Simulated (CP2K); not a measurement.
**C2F6S (bis(trifluoromethyl) sulfide), step by step**

We compute a geometry optimisation (GFN2-xTB), then a structure relaxation, then a band of images between two shapes (GFN2-xTB) of C2F6S (bis(trifluoromethyl) sulfide). 

The results are computed with CP2K 2026.2.

4 further runs of the same task are left out: 4 set aside as unsound or not needed.

## Step 1: Starting point

C2F6S has 9 atoms, charge 0, and is taken as a singlet. SMILES: `FC(F)(F)SC(F)(F)F`. The shape is that of a GFN2-xTB optimisation. The run starts from this shape.

Bond lengths: F1–C2 1.325 Å, C2–F3 1.325 Å, C2–F4 1.322 Å, C2–S5 1.851 Å, S5–C6 1.851 Å, C6–F7 1.325 Å, C6–F8 1.321 Å, C6–F9 1.325 Å. Some angles: F1–C2–F3 108.0°, F1–C2–F4 108.6°, F1–C2–S5 111.7°, F3–C2–F4 108.5°, F3–C2–S5 111.8°, F4–C2–S5 108.1°, C2–S5–C6 98.0°, S5–C6–F7 111.8°, S5–C6–F8 108.2°, S5–C6–F9 111.7°.

## Step 2: A geometry optimisation at GFN2-xTB (run 1)

The input, molecule.pdb:

```
HETATM    1 F    MOL A   1       1.471  -0.713   0.857  1.00  0.00           F
HETATM    2 C    MOL A   1       1.201  -0.572  -0.432  1.00  0.00           C
HETATM    3 F    MOL A   1       0.537  -1.646  -0.832  1.00  0.00           F
HETATM    4 F    MOL A   1       2.342  -0.512  -1.097  1.00  0.00           F
HETATM    5 S    MOL A   1       0.256   0.984  -0.768  1.00  0.00           S
HETATM    6 C    MOL A   1      -1.177   0.665   0.359  1.00  0.00           C
HETATM    7 F    MOL A   1      -1.774  -0.485   0.082  1.00  0.00           F
HETATM    8 F    MOL A   1      -2.052   1.642   0.200  1.00  0.00           F
HETATM    9 F    MOL A   1      -0.805   0.638   1.630  1.00  0.00           F
END
```

The input, mol.inp:

```
&GLOBAL
    PROJECT mol
    RUN_TYPE GEO_OPT
    PRINT_LEVEL LOW
&END

&FORCE_EVAL
    METHOD Quickstep
    &DFT
        ! Quickstep
        &QS
            METHOD XTB
            EPS_DEFAULT 1.0E-10
            &XTB
                GFN_TYPE TBLITE
                &TBLITE
                    METHOD GFN2
                &END
                CHECK_ATOMIC_CHARGES F
            &END
        &END
        &POISSON
            PERIODIC NONE
            POISSON_SOLVER ANALYTIC
        &END
        &SCF
            SCF_GUESS ATOMIC
            EPS_SCF 1.0E-06
            MAX_SCF 150
            ADDED_MOS 4
            &DIAGONALIZATION
                ALGORITHM STANDARD
            &END
            &MIXING
                METHOD DIRECT_P_MIXING
                ALPHA 0.4
            &END
            &SMEAR ON
                METHOD FERMI_DIRAC
                ELECTRONIC_TEMPERATURE [K] 300
            &END
        &END
        ! extra output
        &PRINT
            &MOMENTS
                PERIODIC F
                REFERENCE COM
                MAX_MOMENT 1
            &END
            &MULLIKEN OFF
            &END
            &HIRSHFELD OFF
            &END
        &END
    &END
    &SUBSYS
        &CELL
            ABC 16.4 15.3 14.7
            PERIODIC NONE
        &END
        &TOPOLOGY
            COORD_FILE_NAME molecule.pdb
            COORD_FILE_FORMAT PDB
            CONN_FILE_FORMAT OFF
            &CENTER_COORDINATES
            &END
        &END
    &END
&END

! ionic moves
&MOTION
    &GEO_OPT
        OPTIMIZER BFGS
        MAX_ITER 100
        MAX_FORCE 4.5E-04
        RMS_FORCE 3.0E-04
    &END
    &PRINT
        &TRAJECTORY
            &EACH
                GEO_OPT 1
            &END
        &END
        &FORCES ON
            &EACH
                GEO_OPT 1
            &END
        &END
        &RESTART OFF
        &END
        &RESTART_HISTORY OFF
        &END
    &END
&END
```

Run with:

```
OMP_NUM_THREADS=1 cp2k.psmp -i mol.inp > mol.out 2>&1
```

Log, shortened:

```text
CP2K| version string:                                       CP2K version 2026.2
[...]
 GLOBAL| Method name                                                        CP2K
[...]
 GLOBAL| Run type                                                        GEO_OPT
[...]
                             - Atoms:                                          9
[...]
                             - Spherical basis functions:                     41
[...]
 Number of electrons:                                                         56
[...]
  *** SCF run converged in    13 steps ***
[...]
 ENERGY| Total FORCE_EVAL ( QS ) energy [hartree]            -35.902978568975705
[...]
 OPT| Step number                                                              0
[...]
 OPT| Total energy [hartree]                                      -35.9029785690
[...]
 OPT| Step number                                                              1
[...]
 OPT| Total energy [hartree]                                      -35.9029792118
[...]
 ***                    GEOMETRY OPTIMIZATION COMPLETED                      ***
[...]
  *** SCF run converged in     2 steps ***
[...]
  Fermi energy:                                                -0.34719589978595
[...]
 TB_DIPOLE| Moment [Debye]          0.22447336       0.87129637      -0.67793994
 TB_DIPOLE| Derivative [a.u.]       0.00000000       0.00000000       0.00000000
 ENERGY| Total FORCE_EVAL ( QS ) energy [hartree]            -35.902979211831060
[...]
```

It took 0.53 s on 1 thread of Arm Neoverse N1, shared host; peak memory 0.14 GiB.

After the run. Bond lengths: F1–C2 1.324 Å, C2–F3 1.324 Å, C2–F4 1.322 Å, C2–S5 1.851 Å, S5–C6 1.851 Å, C6–F7 1.325 Å, C6–F8 1.321 Å, C6–F9 1.325 Å. Some angles: F1–C2–F3 108.0°, F1–C2–F4 108.6°, F1–C2–S5 111.7°, F3–C2–F4 108.5°, F3–C2–S5 111.7°, F4–C2–S5 108.2°, C2–S5–C6 98.1°, S5–C6–F7 111.7°, S5–C6–F8 108.2°, S5–C6–F9 111.7°.

(Part 1 of 3 ends here.)
